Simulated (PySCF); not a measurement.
# C₄H₅BO: core binding energies at several levels of theory, part 2 of 4

PySCF 2.14.0. Atoms count from 0. The steps go on from the part before.

### Step 5. X-ray photoelectron lines: PBE0, X2C

The job: settings as JSON, then the geometry in Å.

```
{"job": {"kind": "xps", "xc": "PBE0"}, "charge": 0, "multiplicity": 1}
B      2.115831     0.088587    -0.072224
C      0.592067     0.033015    -0.095581
C     -0.395162     0.805769     0.626048
C     -1.611130     0.358402     0.227559
O     -1.466138    -0.637050    -0.691080
C     -0.160465    -0.821771    -0.874604
H      2.700659     0.878156     0.632894
H      2.751570    -0.668153    -0.770763
H     -0.197995     1.593616     1.350156
H     -2.634761     0.621611     0.480326
H      0.123189    -1.593386    -1.588185
```

With the program's defaults for keys left out, this is: delta-SCF UKS PBE0, pcX-2 on the ionised atom, pcseg-1 elsewhere, spin-free X2C.

The log of the run:

```text
ground state, core basis on atom 0 (B), 140 functions
  cycle   1  E = -255.19519495  |g| = 4.08e-01
  cycle   2  E = -255.16406709  |g| = 5.53e-01
  cycle   3  E = -255.23647129  |g| = 7.34e-02
  cycle   4  E = -255.23737304  |g| = 4.91e-02
  cycle   5  E = -255.23788745  |g| = 1.12e-02
  cycle   6  E = -255.23791255  |g| = 3.56e-03
  cycle   7  E = -255.23791561  |g| = 1.18e-03
  cycle   8  E = -255.23791564  |g| = 2.46e-04
  E(ground) = -255.23772357 Eh
hole in B 1s of atom 0
  cycle   1  E = -247.64300676  |g| = 1.16e+00
  cycle   2  E = -246.24254964  |g| = 1.75e+00
  cycle   3  E = -247.84262683  |g| = 5.75e-01
  cycle   4  E = -248.04741859  |g| = 1.96e-01
  cycle   5  E = -248.06207497  |g| = 1.22e-01
  cycle   6  E = -248.06937326  |g| = 3.81e-02
  cycle   7  E = -248.07062594  |g| = 1.79e-02
  cycle   8  E = -248.07123832  |g| = 1.38e-02
  cycle   9  E = -248.07211457  |g| = 1.15e-02
  cycle  10  E = -248.07306247  |g| = 9.35e-03
  cycle  11  E = -248.07315825  |g| = 6.74e-03
  cycle  12  E = -248.07318543  |g| = 2.13e-03
  cycle  13  E = -248.07320555  |g| = 6.19e-04
  cycle  14  E = -248.07320776  |g| = 2.27e-04
  E(ion) = -248.07304782 Eh   <S^2> = 1.1213   hole on atom = 1.000   binding energy = 194.961 eV
ground state, core basis on atom 1 (C), 140 functions
  cycle   1  E = -255.24787018  |g| = 5.94e-02
  cycle   2  E = -255.24784288  |g| = 2.11e-02
  cycle   3  E = -255.24781735  |g| = 2.35e-02
  cycle   4  E = -255.24794504  |g| = 5.29e-03
  cycle   5  E = -255.24795181  |g| = 4.60e-04
  E(ground) = -255.24789985 Eh
hole in C 1s of atom 1
  cycle   1  E = -244.02962315  |g| = 1.53e+00
  cycle   2  E = -243.39912533  |g| = 1.81e+00
  cycle   3  E = -244.50583979  |g| = 4.53e-01
  cycle   4  E = -244.55368477  |g| = 3.16e-01
  cycle   5  E = -244.59577005  |g| = 5.15e-02
  cycle   6  E = -244.59675429  |g| = 1.48e-02
  cycle   7  E = -244.59686323  |g| = 4.58e-03
  cycle   8  E = -244.59687763  |g| = 2.57e-03
  cycle   9  E = -244.59688489  |g| = 9.75e-04
  cycle  10  E = -244.59688780  |g| = 4.88e-04
  E(ion) = -244.59689486 Eh   <S^2> = 0.7673   hole on atom = 1.000   binding energy = 289.829 eV
ground state, core basis on atom 2 (C), 140 functions
  cycle   1  E = -255.24823695  |g| = 6.08e-02
  cycle   2  E = -255.24819346  |g| = 2.35e-02
  cycle   3  E = -255.24822233  |g| = 2.06e-02
  cycle   4  E = -255.24832664  |g| = 1.66e-03
  cycle   5  E = -255.24832757  |g| = 3.48e-04
  E(ground) = -255.24810603 Eh
hole in C 1s of atom 2
  cycle   1  E = -244.01444065  |g| = 1.52e+00
  cycle   2  E = -243.41769214  |g| = 1.78e+00
  cycle   3  E = -244.49376754  |g| = 4.44e-01
  cycle   4  E = -244.53800748  |g| = 3.13e-01
  cycle   5  E = -244.58083734  |g| = 4.98e-02
  cycle   6  E = -244.58186903  |g| = 1.25e-02
  cycle   7  E = -244.58196042  |g| = 4.37e-03
  cycle   8  E = -244.58198053  |g| = 2.58e-03
  cycle   9  E = -244.58199078  |g| = 1.51e-03
  cycle  10  E = -244.58199642  |g| = 5.86e-04
  cycle  11  E = -244.58199778  |g| = 3.05e-04
  E(ion) = -244.58179608 Eh   <S^2> = 0.7725   hole on atom = 1.000   binding energy = 290.245 eV
ground state, core basis on atom 3 (C), 140 functions
  cycle   1  E = -255.25035447  |g| = 6.20e-02
  cycle   2  E = -255.25016305  |g| = 3.64e-02
  cycle   3  E = -255.25023326  |g| = 3.17e-02
  cycle   4  E = -255.25048076  |g| = 6.32e-03
  cycle   5  E = -255.25048931  |g| = 4.83e-04
  E(ground) = -255.25018869 Eh
hole in C 1s of atom 3
  cycle   1  E = -243.96773672  |g| = 1.52e+00
  cycle   2  E = -243.06714048  |g| = 1.99e+00
  cycle   3  E = -244.46206344  |g| = 3.97e-01
  cycle   4  E = -244.50877297  |g| = 2.51e-01
  cycle   5  E = -244.53923749  |g| = 6.30e-02
  cycle   6  E = -244.54057077  |g| = 2.01e-02
  cycle   7  E = -244.54073372  |g| = 6.74e-03
  cycle   8  E = -244.54076327  |g| = 3.64e-03
  cycle   9  E = -244.54077588  |g| = 1.42e-03
  cycle  10  E = -244.54078134  |g| = 8.24e-04
  cycle  11  E = -244.54078254  |g| = 4.03e-04
  E(ion) = -244.54047690 Eh   <S^2> = 0.7729   hole on atom = 1.000   binding energy = 291.426 eV
ground state, core basis on atom 4 (O), 140 functions
  cycle   1  E = -255.27462857  |g| = 9.27e-02
  cycle   2  E = -255.27426833  |g| = 5.44e-02
  cycle   3  E = -255.27428382  |g| = 5.31e-02
  cycle   4  E = -255.27480995  |g| = 6.62e-03
  cycle   5  E = -255.27482071  |g| = 5.74e-04
  cycle   6  E = -255.27482182  |g| = 2.09e-04
  E(ground) = -255.27463264 Eh
hole in O 1s of atom 4
  cycle   1  E = -234.61008733  |g| = 2.24e+00
  cycle   2  E = -233.96399759  |g| = 2.30e+00
  cycle   3  E = -235.25660733  |g| = 6.10e-01
  cycle   4  E = -235.32013216  |g| = 4.72e-01
  cycle   5  E = -235.43960102  |g| = 4.65e-02
  cycle   6  E = -235.44027586  |g| = 1.48e-02
  cycle   7  E = -235.44036661  |g| = 6.81e-03
  cycle   8  E = -235.44038930  |g| = 1.72e-03
  cycle   9  E = -235.44039105  |g| = 4.81e-04
  E(ion) = -235.44021466 Eh   <S^2> = 0.7587   hole on atom = 1.000   binding energy = 539.722 eV
ground state, core basis on atom 5 (C), 140 functions
  cycle   1  E = -255.24930831  |g| = 8.63e-02
  cycle   2  E = -255.24784734  |g| = 1.10e-01
  cycle   3  E = -255.24994731  |g| = 2.35e-02
  cycle   4  E = -255.25002346  |g| = 1.20e-02
  cycle   5  E = -255.25006216  |g| = 7.06e-04
  cycle   6  E = -255.25006236  |g| = 3.25e-04
  E(ground) = -255.24998411 Eh
hole in C 1s of atom 5
  cycle   1  E = -243.95359146  |g| = 1.52e+00
  cycle   2  E = -243.07941399  |g| = 1.99e+00
  cycle   3  E = -244.45339813  |g| = 4.02e-01
  cycle   4  E = -244.49779506  |g| = 2.63e-01
  cycle   5  E = -244.53367967  |g| = 5.86e-02
  cycle   6  E = -244.53514016  |g| = 1.59e-02
  cycle   7  E = -244.53527076  |g| = 9.08e-03
  cycle   8  E = -244.53531588  |g| = 3.90e-03
  cycle   9  E = -244.53533501  |g| = 1.77e-03
  cycle  10  E = -244.53534764  |g| = 9.42e-04
  cycle  11  E = -244.53534978  |g| = 5.07e-04
  cycle  12  E = -244.53535004  |g| = 2.08e-04
  E(ion) = -244.53529357 Eh   <S^2> = 0.7813   hole on atom = 1.000   binding energy = 291.562 eV
```

Run time: 70 s. Hardware: 1 thread of Arm Neoverse N1, shared host; peak memory 0.53 GiB.

The holes in one table. −ε is the ground-state orbital energy:

| hole | stands for | environment | ΔSCF (eV) | −ε (eV) | ⟨S²⟩ |
| --- | --- | --- | --- | --- | --- |
| B1s on B0 | B0 | boron bonded to C, 2 H | 194.96 (doubtful) | 184.6 | 1.121 |
| C1s on C1 | C1 | substituted aromatic carbon | 289.83 | 278.3 | 0.767 |
| C1s on C2 | C2 | aromatic CH | 290.25 | 278.7 | 0.772 |
| C1s on C3 | C3 | aromatic CH next to the ring oxygen | 291.43 | 280.0 | 0.773 |
| O1s on O4 | O4 | aromatic ring oxygen | 539.72 | 525.5 | 0.759 |
| C1s on C5 | C5 | aromatic CH next to the ring oxygen | 291.56 | 280.4 | 0.781 |

Doubtful: the ion did not converge, its hole moved, or its ⟨S²⟩ is well above 0.75.

### Step 6. Core-electron binding energies: PBE, X2C

Settings changed since step 5:

```diff
@@ -1,2 +1,2 @@
-{"job": {"kind": "xps", "xc": "PBE0"}, "charge": 0, "multiplicity": 1}
+{"job": {"kind": "xps", "xc": "PBE"}, "charge": 0, "multiplicity": 1}
 B      2.115831     0.088587    -0.072224
```

Method: delta-SCF UKS PBE, pcX-2 on the ionised atom, pcseg-1 elsewhere, spin-free X2C.

The log of the run:

```text
ground state, core basis on atom 0 (B), 140 functions
  cycle   1  E = -255.15761018  |g| = 4.95e-01
  cycle   2  E = -255.02121103  |g| = 8.67e-01
  cycle   3  E = -255.21370397  |g| = 1.98e-01
  cycle   4  E = -255.22262147  |g| = 9.25e-02
  cycle   5  E = -255.22444203  |g| = 2.75e-02
  cycle   6  E = -255.22458914  |g| = 9.04e-03
  cycle   7  E = -255.22460735  |g| = 4.06e-03
  cycle   8  E = -255.22461131  |g| = 9.92e-04
  cycle   9  E = -255.22461139  |g| = 1.64e-04
  E(ground) = -255.22435144 Eh
hole in B 1s of atom 0
  cycle   1  E = -247.64292174  |g| = 1.17e+00
  cycle   2  E = -245.65040079  |g| = 2.06e+00
  cycle   3  E = -247.78387959  |g| = 6.54e-01
  cycle   4  E = -247.93526350  |g| = 4.56e-01
  cycle   5  E = -248.02997560  |g| = 2.68e-01
  cycle   6  E = -248.07253104  |g| = 7.54e-02
  cycle   7  E = -248.07443608  |g| = 5.71e-02
  cycle   8  E = -248.07595717  |g| = 2.26e-02
  cycle   9  E = -248.07632860  |g| = 1.09e-02
  cycle  10  E = -248.07644392  |g| = 8.24e-03
  cycle  11  E = -248.07651229  |g| = 4.24e-03
  cycle  12  E = -248.07652304  |g| = 1.73e-03
  cycle  13  E = -248.07652492  |g| = 4.31e-04
  E(ion) = -248.07630795 Eh   <S^2> = 0.9880   hole on atom = 1.000   binding energy = 194.508 eV
ground state, core basis on atom 1 (C), 140 functions
  cycle   1  E = -255.23348202  |g| = 7.39e-02
  cycle   2  E = -255.23323214  |g| = 3.76e-02
  cycle   3  E = -255.23281043  |g| = 5.54e-02
  cycle   4  E = -255.23353480  |g| = 1.57e-02
  cycle   5  E = -255.23359349  |g| = 1.54e-03
  cycle   6  E = -255.23359519  |g| = 6.15e-04
  cycle   7  E = -255.23359508  |g| = 1.58e-04
  E(ground) = -255.23351506 Eh
hole in C 1s of atom 1
  cycle   1  E = -244.02705926  |g| = 1.54e+00
  cycle   2  E = -242.64511089  |g| = 2.28e+00
  cycle   3  E = -244.37662005  |g| = 6.89e-01
  cycle   4  E = -244.43005244  |g| = 6.05e-01
  cycle   5  E = -244.59076594  |g| = 1.07e-01
  cycle   6  E = -244.59477739  |g| = 4.15e-02
  cycle   7  E = -244.59551516  |g| = 1.43e-02
  cycle   8  E = -244.59559456  |g| = 7.01e-03
  cycle   9  E = -244.59561956  |g| = 1.47e-03
  cycle  10  E = -244.59561920  |g| = 6.87e-04
  cycle  11  E = -244.59562005  |g| = 2.18e-04
  E(ion) = -244.59561194 Eh   <S^2> = 0.7629   hole on atom = 1.000   binding energy = 289.472 eV
ground state, core basis on atom 2 (C), 140 functions
  cycle   1  E = -255.23392487  |g| = 7.54e-02
  cycle   2  E = -255.23365847  |g| = 3.93e-02
  cycle   3  E = -255.23348799  |g| = 4.65e-02
  cycle   4  E = -255.23400372  |g| = 1.20e-02
  cycle   5  E = -255.23404102  |g| = 1.44e-03
  cycle   6  E = -255.23404137  |g| = 4.28e-04
  E(ground) = -255.23373742 Eh
hole in C 1s of atom 2
  cycle   1  E = -244.01332444  |g| = 1.53e+00
  cycle   2  E = -242.68481088  |g| = 2.25e+00
  cycle   3  E = -244.37082066  |g| = 6.74e-01
  cycle   4  E = -244.41107376  |g| = 5.99e-01
  cycle   5  E = -244.57698670  |g| = 1.01e-01
  cycle   6  E = -244.58098059  |g| = 4.35e-02
  cycle   7  E = -244.58184690  |g| = 2.04e-02
  cycle   8  E = -244.58205061  |g| = 5.52e-03
  cycle   9  E = -244.58206611  |g| = 1.65e-03
  cycle  10  E = -244.58206664  |g| = 7.88e-04
  cycle  11  E = -244.58206823  |g| = 3.35e-04
  E(ion) = -244.58178174 Eh   <S^2> = 0.7652   hole on atom = 1.000   binding energy = 289.854 eV
ground state, core basis on atom 3 (C), 140 functions
  cycle   1  E = -255.23583664  |g| = 7.69e-02
  cycle   2  E = -255.23499905  |g| = 6.32e-02
  cycle   3  E = -255.23494859  |g| = 6.35e-02
  cycle   4  E = -255.23596064  |g| = 1.82e-02
  cycle   5  E = -255.23602863  |g| = 1.67e-03
  cycle   6  E = -255.23602875  |g| = 8.58e-04
  cycle   7  E = -255.23602930  |g| = 1.77e-04
  E(ground) = -255.23562392 Eh
hole in C 1s of atom 3
  cycle   1  E = -243.96817076  |g| = 1.53e+00
  cycle   2  E = -239.61668039  |g| = 3.01e+00
  cycle   3  E = -243.49477157  |g| = 1.40e+00
  cycle   4  E = -244.41753670  |g| = 5.72e-01
  cycle   5  E = -244.49554167  |g| = 3.08e-01
  cycle   6  E = -244.52661878  |g| = 1.61e-01
  cycle   7  E = -244.54049131  |g| = 3.49e-02
  cycle   8  E = -244.54106860  |g| = 1.51e-02
  cycle   9  E = -244.54118076  |g| = 4.37e-03
  cycle  10  E = -244.54119090  |g| = 7.20e-04
  cycle  11  E = -244.54119178  |g| = 4.22e-04
  E(ion) = -244.54077505 Eh   <S^2> = 0.7659   hole on atom = 1.000   binding energy = 291.022 eV
ground state, core basis on atom 4 (O), 140 functions
  cycle   1  E = -255.25942332  |g| = 1.16e-01
  cycle   2  E = -255.25781161  |g| = 9.95e-02
  cycle   3  E = -255.25739826  |g| = 1.06e-01
  cycle   4  E = -255.25958042  |g| = 2.15e-02
  cycle   5  E = -255.25971293  |g| = 1.26e-03
  cycle   6  E = -255.25971230  |g| = 8.16e-04
  cycle   7  E = -255.25971249  |g| = 1.76e-04
  E(ground) = -255.25945444 Eh
hole in O 1s of atom 4
  cycle   1  E = -234.60409655  |g| = 2.26e+00
  cycle   2  E = -231.04628540  |g| = 3.46e+00
  cycle   3  E = -233.94594250  |g| = 1.35e+00
  cycle   4  E = -234.94322767  |g| = 9.23e-01
  cycle   5  E = -235.38175402  |g| = 2.99e-01
  cycle   6  E = -235.40571756  |g| = 2.28e-01
  cycle   7  E = -235.42875738  |g| = 1.05e-01
  cycle   8  E = -235.43419177  |g| = 3.42e-02
  cycle   9  E = -235.43475403  |g| = 7.00e-03
  cycle  10  E = -235.43477756  |g| = 2.39e-03
  cycle  11  E = -235.43477979  |g| = 6.87e-04
  cycle  12  E = -235.43477967  |g| = 9.44e-05
  E(ion) = -235.43453935 Eh   <S^2> = 0.7570   hole on atom = 1.000   binding energy = 539.463 eV
ground state, core basis on atom 5 (C), 140 functions
  cycle   1  E = -255.23470709  |g| = 1.01e-01
  cycle   2  E = -255.23012733  |g| = 1.69e-01
  cycle   3  E = -255.23526027  |g| = 4.27e-02
  cycle   4  E = -255.23541755  |g| = 2.91e-02
  cycle   5  E = -255.23565810  |g| = 2.97e-03
  cycle   6  E = -255.23566054  |g| = 1.35e-03
  cycle   7  E = -255.23565965  |g| = 1.70e-04
  E(ground) = -255.23553423 Eh
hole in C 1s of atom 5
  cycle   1  E = -243.95654795  |g| = 1.53e+00
  cycle   2  E = -241.84883859  |g| = 2.62e+00
  cycle   3  E = -244.35337705  |g| = 6.10e-01
  cycle   4  E = -244.32682884  |g| = 6.43e-01
  cycle   5  E = -244.53312236  |g| = 1.04e-01
  cycle   6  E = -244.53678330  |g| = 3.90e-02
  cycle   7  E = -244.53735317  |g| = 1.94e-02
  cycle   8  E = -244.53750697  |g| = 8.16e-03
  cycle   9  E = -244.53754259  |g| = 1.52e-03
  cycle  10  E = -244.53754409  |g| = 3.98e-04
  E(ion) = -244.53744334 Eh   <S^2> = 0.7692   hole on atom = 1.000   binding energy = 291.110 eV
```

It took 41 s on 1 thread of Arm Neoverse N1, shared host; peak memory 0.53 GiB.

Binding energies by hole, beside the orbital energy of the ground state; the difference holds orbital relaxation and, for a density functional, its self-interaction error:

| hole | stands for | environment | ΔSCF (eV) | −ε (eV) | ⟨S²⟩ |
| --- | --- | --- | --- | --- | --- |
| B1s on B0 | B0 | boron bonded to C, 2 H | 194.51 (doubtful) | 176.9 | 0.988 |
| C1s on C1 | C1 | substituted aromatic carbon | 289.47 | 269.1 | 0.763 |
| C1s on C2 | C2 | aromatic CH | 289.85 | 269.4 | 0.765 |
| C1s on C3 | C3 | aromatic CH next to the ring oxygen | 291.02 | 270.7 | 0.766 |
| O1s on O4 | O4 | aromatic ring oxygen | 539.46 | 513.1 | 0.757 |
| C1s on C5 | C5 | aromatic CH next to the ring oxygen | 291.11 | 271.0 | 0.769 |

Doubtful: the ion did not converge, its hole moved, or its ⟨S²⟩ is well above 0.75.

[end of part 2 of 4]
